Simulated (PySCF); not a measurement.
# Ti(OPh)2Cl2: NMR shifts and electronic excitations at several levels of theory, part 2 of 2

PySCF 2.14.0. Atoms count from 0. The steps go on from the part before.

**5. Shielding tensors: B3LYP/pcSseg-2+pcSseg-1**

What the job is given:

```
{"job": {"kind": "nmr", "xc": "B3LYP", "basis": {"default": "pcSseg-1", "Ti": "pcSseg-2"}, "pop": false}, "charge": 0, "multiplicity": 1}
Ti    -0.774451     0.149822    -0.520189
O     -0.758499     0.060671     1.238269
C     -1.447492     0.143573     2.394373
C     -0.781518    -0.070092     3.603758
C     -1.492385     0.007922     4.798067
C     -2.857023     0.297687     4.790894
C     -3.512943     0.511146     3.578241
C     -2.815631     0.435753     2.376819
H      0.285658    -0.297550     3.585269
H     -0.973570    -0.161053     5.744599
H     -3.410415     0.355330     5.730468
H     -4.581517     0.738211     3.564280
H     -3.318354     0.598212     1.420349
O      0.823344    -0.167350    -1.190341
C      1.648849    -0.236625    -2.253414
C      3.030828    -0.224621    -2.046549
C      3.887175    -0.289456    -3.142299
C      3.375450    -0.367421    -4.437721
C      1.993948    -0.383482    -4.632451
C      1.124734    -0.319299    -3.547758
H      3.410751    -0.159852    -1.025547
H      4.967681    -0.277063    -2.981107
H      4.051681    -0.416579    -5.294188
H      1.584277    -0.446803    -5.643367
H      0.041328    -0.339975    -3.687761
Cl    -1.441650     2.135503    -1.138548
Cl    -2.212784    -1.322198    -1.263757
```

With the program's defaults for keys left out, this is: GIAO B3LYP/pcSseg-1 Ti:pcSseg-2 NMR shielding, non-relativistic, gas phase.

The log of the run:

```text
coarse grid: 117328 points
cycle   1  E = -2383.4929388677  dE =  2.771e+00  |g| = 1.363e+00  |ddm| = 5.410e+00
cycle   2  E = -2369.4280561499  dE =  1.406e+01  |g| = 9.571e+00  |ddm| = 3.579e+00
cycle   3  E = -2383.6240484803  dE = -1.420e+01  |g| = 1.139e+00  |ddm| = 3.109e+00
cycle   4  E = -2383.8299651417  dE = -2.059e-01  |g| = 3.583e-01  |ddm| = 7.823e-01
cycle   5  E = -2383.8543922696  dE = -2.443e-02  |g| = 7.352e-02  |ddm| = 2.329e-01
cycle   6  E = -2383.8547916976  dE = -3.994e-04  |g| = 5.808e-02  |ddm| = 9.936e-02
cycle   7  E = -2383.8554707670  dE = -6.791e-04  |g| = 2.004e-02  |ddm| = 5.134e-02
cycle   8  E = -2383.8555741033  dE = -1.033e-04  |g| = 4.674e-03  |ddm| = 2.242e-02
cycle   9  E = -2383.8555798841  dE = -5.781e-06  |g| = 9.656e-04  |ddm| = 4.914e-03
final grid: 247384 points
cycle  10  E = -2383.8554268136  dE =  8.346e-07  |g| = 2.474e-03  |ddm| = 4.118e-03
cycle  11  E = -2383.8554133708  dE =  1.344e-05  |g| = 8.655e-03  |ddm| = 5.823e-03
cycle  12  E = -2383.8554278775  dE = -1.451e-05  |g| = 8.821e-04  |ddm| = 4.530e-03
cycle  13  E = -2383.8554280633  dE = -1.857e-07  |g| = 1.154e-04  |ddm| = 7.241e-04
cycle  14  E = -2383.8554280658  dE = -2.544e-09  |g| = 2.535e-05  |ddm| = 9.501e-05
cycle  15  E = -2383.8554280659  dE = -1.123e-10  |g| = 1.354e-05  |ddm| = 2.820e-05
converged SCF energy = -2383.8554280659

GIAO shielding tensors (ppm)
atom      isotropic    diamagn.    paramagn.     s11        s22        s33       span
  0 Ti    -514.481    1617.216   -2131.697   -634.181   -615.902   -293.360    340.821
  1 O     -113.186     401.813    -514.998   -432.881   -102.879    196.203    629.083
  2 C        3.444     242.514    -239.071    -80.303     -0.231     90.865    171.168
  3 C       59.269     252.268    -193.000    -18.123     39.117    156.813    174.936
  4 C       44.509     251.973    -207.464    -65.951     32.243    167.236    233.187
  5 C       48.240     252.760    -204.519    -61.290     35.225    170.786    232.076
  6 C       43.162     250.973    -207.811    -67.094     29.621    166.958    234.053
  7 C       49.483     255.410    -205.927    -42.960     39.526    151.882    194.842
  8 H       24.529      35.097     -10.569     20.992     25.014     27.580      6.588
  9 H       24.083      27.091      -3.008     20.794     24.583     26.872      6.077
 10 H       24.237      24.084       0.152     21.140     24.756     26.814      5.674
 11 H       23.962      26.897      -2.935     20.770     24.101     27.015      6.245
 12 H       23.783      35.584     -11.801     21.734     23.319     26.297      4.562
 13 O     -106.184     401.647    -507.831   -407.736   -110.324    199.508    607.244
 14 C        3.306     242.773    -239.466    -79.820     -1.547     91.286    171.105
 15 C       58.743     252.255    -193.512    -19.399     39.041    156.587    175.987
 16 C       44.287     251.912    -207.625    -66.197     31.818    167.240    233.437
 17 C       48.346     252.945    -204.599    -61.291     35.654    170.674    231.966
 18 C       43.168     251.013    -207.845    -66.984     29.492    166.995    233.979
 19 C       50.238     254.717    -204.480    -41.486     39.761    152.438    193.924
 20 H       24.500      35.239     -10.739     21.010     24.942     27.547      6.537
 21 H       24.085      27.191      -3.106     20.804     24.563     26.889      6.085
 22 H       24.232      24.153       0.079     21.153     24.740     26.801      5.648
 23 H       23.981      26.735      -2.753     20.772     24.163     27.009      6.237
 24 H       23.831      35.353     -11.522     21.476     23.517     26.501      5.025
 25 Cl     237.629    1154.111    -916.482   -237.080    -46.619    996.586   1233.666
 26 Cl     248.449    1154.209    -905.760   -222.102    -11.223    978.671   1200.773
```

Run time: 77 s. Hardware: 2 threads of AMD EPYC 9R45, shared host; peak memory 3.9 GiB.

This run: δ C2 175.9, C4 135.5, C5 130.9, C3 124.8, H9 7.36, H8 7.22 ppm (means over like atoms).

**6. Shielding tensors: PBE/pcSseg-2+pcSseg-1**

Same as in step 5 but for these lines:

```diff
@@ -1,2 +1,2 @@
-{"job": {"kind": "nmr", "xc": "B3LYP", "basis": {"default": "pcSseg-1", "Ti": "pcSseg-2"}, "pop": false}, "charge": 0, "multiplicity": 1}
+{"job": {"kind": "nmr", "xc": "PBE", "basis": {"default": "pcSseg-1", "Ti": "pcSseg-2"}, "pop": false}, "charge": 0, "multiplicity": 1}
 Ti    -0.774451     0.149822    -0.520189
```

Method: GIAO PBE/pcSseg-1 Ti:pcSseg-2 NMR shielding, non-relativistic, gas phase.

The log of the run:

```text
coarse grid: 117328 points
cycle   1  E = -2382.1263738196  dE =  2.352e+00  |g| = 1.346e+00  |ddm| = 5.515e+00
cycle   2  E = -2367.2648166282  dE =  1.486e+01  |g| = 9.513e+00  |ddm| = 3.737e+00
cycle   3  E = -2382.1507110000  dE = -1.489e+01  |g| = 1.298e+00  |ddm| = 3.298e+00
cycle   4  E = -2382.2617124573  dE = -1.110e-01  |g| = 1.092e+00  |ddm| = 1.328e+00
cycle   5  E = -2382.4752554701  dE = -2.135e-01  |g| = 1.620e-01  |ddm| = 5.758e-01
cycle   6  E = -2382.4775983820  dE = -2.343e-03  |g| = 1.278e-01  |ddm| = 2.324e-01
cycle   7  E = -2382.4814190036  dE = -3.821e-03  |g| = 4.359e-02  |ddm| = 1.275e-01
cycle   8  E = -2382.4819101175  dE = -4.911e-04  |g| = 8.963e-03  |ddm| = 4.389e-02
cycle   9  E = -2382.4819281903  dE = -1.807e-05  |g| = 3.136e-03  |ddm| = 9.779e-03
cycle  10  E = -2382.4819286769  dE = -4.866e-07  |g| = 2.705e-03  |ddm| = 3.369e-03
final grid: 247384 points
cycle  11  E = -2382.4817754413  dE =  2.286e-05  |g| = 1.066e-02  |ddm| = 9.827e-03
cycle  12  E = -2382.4813017464  dE =  4.737e-04  |g| = 4.851e-02  |ddm| = 3.505e-02
cycle  13  E = -2382.4817835322  dE = -4.818e-04  |g| = 9.105e-03  |ddm| = 2.844e-02
cycle  14  E = -2382.4818001019  dE = -1.657e-05  |g| = 8.192e-04  |ddm| = 5.306e-03
cycle  15  E = -2382.4818002656  dE = -1.638e-07  |g| = 1.493e-04  |ddm| = 7.914e-04
cycle  16  E = -2382.4818002707  dE = -5.070e-09  |g| = 5.859e-05  |ddm| = 1.492e-04
cycle  17  E = -2382.4818002713  dE = -5.821e-10  |g| = 2.457e-05  |ddm| = 4.591e-05
converged SCF energy = -2382.4818002713

GIAO shielding tensors (ppm)
atom      isotropic    diamagn.    paramagn.     s11        s22        s33       span
  0 Ti    -571.440    1618.483   -2189.923   -699.755   -652.277   -362.288    337.467
  1 O     -109.174     399.950    -509.125   -383.569    -97.963    154.009    537.579
  2 C        7.375     242.175    -234.800    -67.897      2.810     87.211    155.108
  3 C       62.640     252.309    -189.669    -10.335     41.395    156.860    167.195
  4 C       48.127     251.098    -202.972    -56.973     34.772    166.582    223.555
  5 C       51.658     251.965    -200.307    -52.749     36.775    170.947    223.696
  6 C       46.795     250.121    -203.326    -57.854     32.043    166.195    224.049
  7 C       52.864     254.891    -202.027    -34.695     41.770    151.517    186.211
  8 H       24.381      34.742     -10.361     21.043     24.833     27.267      6.224
  9 H       23.871      27.226      -3.356     20.715     24.298     26.598      5.883
 10 H       24.037      24.471      -0.434     21.136     24.441     26.534      5.398
 11 H       23.765      27.007      -3.242     20.696     23.853     26.745      6.049
 12 H       23.616      35.152     -11.536     21.735     23.125     25.989      4.254
 13 O     -103.621     399.764    -503.385   -362.078   -105.490    156.705    518.782
 14 C        7.242     242.430    -235.187    -67.304      1.388     87.644    154.948
 15 C       62.152     252.285    -190.134    -11.529     41.354    156.631    168.159
 16 C       47.922     251.035    -203.113    -57.200     34.378    166.589    223.789
 17 C       51.779     252.140    -200.361    -52.720     37.227    170.830    223.550
 18 C       46.822     250.158    -203.336    -57.749     31.967    166.249    223.997
 19 C       53.650     254.203    -200.553    -33.173     41.964    152.160    185.333
 20 H       24.354      34.874     -10.520     21.060     24.764     27.238      6.178
 21 H       23.873      27.315      -3.442     20.723     24.280     26.615      5.892
 22 H       24.034      24.539      -0.505     21.150     24.427     26.524      5.375
 23 H       23.782      26.855      -3.073     20.694     23.913     26.739      6.045
 24 H       23.669      34.933     -11.263     21.470     23.336     26.202      4.733
 25 Cl     244.497    1153.495    -908.997   -201.422    -10.709    945.623   1147.045
 26 Cl     254.246    1153.589    -899.343   -188.161     25.608    925.292   1113.453
```

It took 82 s on 2 threads of AMD EPYC 9R45, shared host; peak memory 2.9 GiB.

This run: δ C2 172.7, C4 132.6, C5 128.3, C3 122.2, H9 7.37, H8 7.19 ppm (means over like atoms).

**7. Run by run: NMR shifts**

Shifts (ppm) of some atoms, chosen among heavy atoms and hydrogens apart, means over like atoms, with basis size and wall time:

```csv
run,C2,C4,H9,H8,Ti0,O1,Cl25,functions,time
PBE0/pcSseg-2+pcSseg-1,173.7,135.1,7.50,7.33,-483,433.6,667,409,1.7 min
B3LYP/pcSseg-2+pcSseg-1,175.9,135.5,7.36,7.22,-487,443.7,687,409,77 s
PBE/pcSseg-2+pcSseg-1,172.7,132.6,7.37,7.19,-416,441.0,684,409,82 s
```

**8. What came out**

This closing draws on all 2 parts.

| quantity | value |
| --- | --- |
| point group | C1 |
| rotational constants (main isotopes) | 0.72, 0.16, 0.15 GHz |
| 13C shifts against TMS (PBE0/pcSseg-2+pcSseg-1, means over atoms taken as alike) | 173.7, 135.1, 130.4, 124.4 ppm |
| 1H shifts against TMS (PBE0/pcSseg-2+pcSseg-1, means over atoms taken as alike) | 7.50, 7.33, 7.28 ppm |
| 49Ti shifts against TiCl4 (PBE0/pcSseg-2+pcSseg-1) | -483 ppm |
| 17O shifts against H2O (PBE0/pcSseg-2+pcSseg-1, means over atoms taken as alike) | 433.6 ppm |
| 35Cl shifts against HCl (PBE0/pcSseg-2+pcSseg-1, means over atoms taken as alike) | 667 ppm |
| potential on the surface of density 0.002 e/bohr³, 1st and 99th percentile | -0.51 V and 1.03 V |
| lowest singlet (wB97X-D/def2-SVPD) | 3.74 eV (332 nm), f = 0.003 |
| brightest single state of those computed | state 3, 4.07 eV, f = 0.386 |
| lowest triplet | 3.42 eV |
| range of the shift of Ti0 | -487 to -416 ppm |

**Reading.** Single values in the summary come from the first sound run of each kind (PBE0/pcSseg-2+pcSseg-1; wB97X-D/def2-SVPD), which need not be the best level. The start of the PBE0/def2-SVP relaxation was shaken at random by about 0.03 Å, so part of the energy gained, and of the first lengths quoted, undoes that. The optimisation took 40 steps and gained 2.616 eV; among the close pairs (by a distance rule), Ti0–C14 changed most, from 2.710 to 3.004 Å. NICS(1)zz of -27 ppm above the planar ring from C2 marks a diatropic (aromatic) ring current. NICS(1)zz of -27 ppm above the planar ring from C14 marks a diatropic (aromatic) ring current. At PBE0/pcSseg-2+pcSseg-1, counted by nearest atom on the grid, the HOMO lies on 4 C atoms about 11 % each; O1, O13 about 7 % each, the LUMO on Ti0 77 %; Cl25, Cl26 about 8 % each. The lowest singlet, at 3.74 eV, is HOMO→LUMO 0.81, HOMO−1→LUMO 0.11 and is weak; of the 15 states computed, the strongest absorption comes from state 3 at 4.07 eV. The lowest triplet lies 0.32 eV below the lowest singlet (triplets in Tamm-Dancoff, singlets in full TDDFT). Across the 3 runs the shift of Ti0 moves most, between -487 (B3LYP/pcSseg-2+pcSseg-1) and -416 ppm (PBE/pcSseg-2+pcSseg-1). The geometry optimisation behind these runs did not converge, so the values belong to an unrelaxed structure.
